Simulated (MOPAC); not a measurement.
**InNH3Cl (SMILES [NH2][InH][Cl]) at PM6-D3**

Aim: the vertical ionisation energy of InNH3Cl at PM6-D3, from 2 runs. 

Program for the calculation: MOPAC 23.2.5.

## Step 1: Starting point

The species is InNH3Cl (6 atoms), meant as a singlet with charge 0. SMILES: `[NH2][InH][Cl]`. Geometry: optimised at PM6-D3.

Bond lengths: N1–In2 2.118 Å, In2–Cl3 2.366 Å, N1–H4 1.004 Å, N1–H5 1.006 Å, In2–H6 1.840 Å. Angles: N1–In2–Cl3 107.2°, N1–In2–H6 131.3°, Cl3–In2–H6 121.5°, In2–N1–H4 111.2°, In2–N1–H5 110.5°, H4–N1–H5 108.4°.

## Step 2: The harmonic vibrations at PM6-D3

Contents of clh3inn.mop:

```
FORCE THERMO PM6-D3 THREADS=1 AUX(PRECISION=6)
job ClH3InN

N     -1.108074 +1     0.227880 +1    -0.508423 +1
In     0.825034 +1     0.184827 +1     0.355596 +1
Cl     0.990957 +1    -1.818904 +1     1.602568 +1
H     -1.058224 +1     0.356745 +1    -1.502413 +1
H     -1.596551 +1    -0.631522 +1    -0.323227 +1
H      2.204125 +1     1.401519 +1     0.305628 +1
```

The run is started by

```
mopac clh3inn.mop
```

clh3inn.out:

```text
MOPAC v23.2.5
PM6-D3 CALCULATION RESULTS
[...]
           Empirical Formula: H3 N In Cl  =     6 atoms
      MOLECULAR POINT GROUP   :   C1
[...]
 DIPOLE           X         Y         Z       TOTAL
 POINT-CHG.     1.048    -4.933     0.849     5.114
 HYBRID        -0.772     1.649     0.766     1.976
 SUM            0.276    -3.284     1.615     3.670
          GRADIENT NORM =   0.00326
[...]
          ZERO POINT ENERGY      19.598 KCAL/MOL
[...]
 FREQUENCY            99.13         N 1 -- H 4         +38.7% (555.3%)     98.4%
[...]
 FREQUENCY           137.72         N 1 -- H 4         +40.5% (376.0%)      6.7%
[...]
 FREQUENCY          1567.89         N 1 -- H 5         +49.3% ( 58.7%)      3.2%
[...]
 FREQUENCY          2540.07         In2 -- H 6        +100.0% (100.0%)    100.0%
[...]
 FREQUENCY          2822.57         N 1 -- H 5         +62.0% ( 80.4%)     98.0%
[...]
 FREQUENCY          2858.06         N 1 -- H 4         +63.2% ( 78.2%)     99.1%
[...]
   TEMP. (K)   PARTITION FUNCTION   H.O.F.    ENTHALPY  HEAT CAPACITY ENTROPY
                                   KCAL/MOL   CAL/MOLE    CAL/K/MOL  CAL/K/MOL
 298.00  VIB.     0.9113D+01                  1597.0026    10.1897     9.7501
         ROT.     0.1217D+06                   888.2803     2.9808    26.2488
         INT.     0.1109D+07                  2485.2829    13.1705    35.9989
         TRA.     0.2092D+28                  1480.4672     4.9680    41.2498
         TOT.                        5.195    3965.7501    18.1386    77.2487
 200.00  VIB.     0.3724D+01                   725.8993     7.4302     6.2421
         ROT.     0.6689D+05                   596.1613     2.9808    25.0601
[...]
           FORCE CONSTANT IN CARTESIAN COORDINATES (Millidynes/A)
    ATOM   CHEMICAL       X               Y               Z
   NUMBER   SYMBOL  FORCE CONSTANT  FORCE CONSTANT  FORCE CONSTANT
      1       N        5.239485        5.479900        3.185707
      2      In        5.976778        5.082599        0.531954
      3      Cl        0.326541        2.601809        0.029785
      4       H        1.203478        1.911689        2.484260
      5       H        1.205460        3.979855        0.450042
      6       H        1.708205        2.199401        0.078855
[...]
 * JOB ENDED NORMALLY *
[...]
```

It took 0.16 s on 1 thread of AMD EPYC 7R43 (Zen 3), shared host.

## Step 3: The doublet cation: a single-point energy at PM6-D3

Contents of run.mop:

```
UHF DOUBLET 1SCF DISP CHARGE=1 PM6-D3 THREADS=1 AUX(PRECISION=6)


N     -1.108074 1     0.227880 1    -0.508423 1
In     0.825034 1     0.184827 1     0.355596 1
Cl     0.990957 1    -1.818904 1     1.602568 1
H     -1.058224 1     0.356745 1    -1.502413 1
H     -1.596551 1    -0.631522 1    -0.323227 1
H      2.204125 1     1.401519 1     0.305628 1
```

The run is started by

```
mopac run.mop
```

run.out:

```text
MOPAC v23.2.5
PM6-D3 CALCULATION RESULTS
[...]
           Empirical Formula: H3 N In Cl  =     6 atoms
      MOLECULAR POINT GROUP   :   C1
[...]
     SCF FIELD WAS ACHIEVED
[...]
                              SUM =        219.71469 KCAL/MOL = FINAL HEAT OF FORMATION
          TOTAL ENERGY            =       -520.10761 EV
          ELECTRONIC ENERGY       =      -1126.78823 EV
          CORE-CORE REPULSION     =        606.68063 EV
          COSMO AREA              =        112.94 SQUARE ANGSTROMS
          COSMO VOLUME            =         97.20 CUBIC ANGSTROMS
          IONIZATION POTENTIAL    =         15.429291 EV
          ALPHA SOMO LUMO (EV)    =        -15.470 -6.238
          BETA  SOMO LUMO (EV)    =        -15.429 -8.628
          NO. OF ALPHA ELECTRONS  =          9
          NO. OF BETA  ELECTRONS  =          8
          MOLECULAR WEIGHT        =        167.3034         POINT GROUP:  C1
[...]
                             CARTESIAN COORDINATES
   1    N       -1.108074000     0.227880000    -0.508423000
   2   In        0.825034000     0.184827000     0.355596000
   3   Cl        0.990957000    -1.818904000     1.602568000
   4    H       -1.058224000     0.356745000    -1.502413000
   5    H       -1.596551000    -0.631522000    -0.323227000
   6    H        2.204125000     1.401519000     0.305628000
           Empirical Formula: H3 N In Cl  =     6 atoms
      MOLECULAR POINT GROUP   :   C1
[...]
              NET ATOMIC CHARGES AND DIPOLE CONTRIBUTIONS
  ATOM NO.   TYPE          CHARGE      No. of ELECS.   s-Pop       p-Pop       d-Pop
    1          N          -0.097547        5.0975     1.55323     3.54431
    2         In           0.539860        2.4601     1.09611     1.36403
    3         Cl          -0.185226        7.1852     1.99817     5.18586     0.00120
    4          H           0.255574        0.7444     0.74443
    5          H           0.260684        0.7393     0.73932
    6          H           0.226655        0.7733     0.77335
 DIPOLE           X         Y         Z       TOTAL
 POINT-CHG.    -2.391     4.282    -4.737     6.818
 HYBRID        -1.891    -1.257    -0.341     2.296
 SUM           -4.282     3.025    -5.078     7.299
[...]
                    (S**2)  =    0.763295
[...]
 * JOB ENDED NORMALLY *
[...]
```

It took 0.06 s on 1 thread of AMD EPYC 7R43 (Zen 3), shared host.

## Step 4: Results

Level: PM6-D3.

| quantity | value |
| --- | --- |
| run 2, PM6-D3: heat of formation | 5.2 kcal/mol |
| run 2, PM6-D3: lowest harmonic wavenumber | 99 cm⁻¹ |
| run 2, PM6-D3: highest harmonic wavenumber | 2858 cm⁻¹ |
| run 2, PM6-D3: zero-point energy | 82.0 kJ/mol |
| doublet cation: total energy | -19.11360 Eh |
| doublet cation: HOMO energy (over α and β) | -15.43 eV |
| doublet cation: LUMO energy (over α and β) | -8.63 eV |
| doublet cation: dispersion energy | -2.04 kJ/mol |
| doublet cation: heat of formation | 219.7 kcal/mol |
| doublet cation: ⟨S²⟩ | 0.763 |
| vertical ionisation energy (to the doublet cation) | 9.302 eV |

In words: The vertical ionisation energy comes to 9.30 eV (898 kJ/mol). All 12 modes (run 2, PM6-D3) are real, so the shape is a minimum at this level.
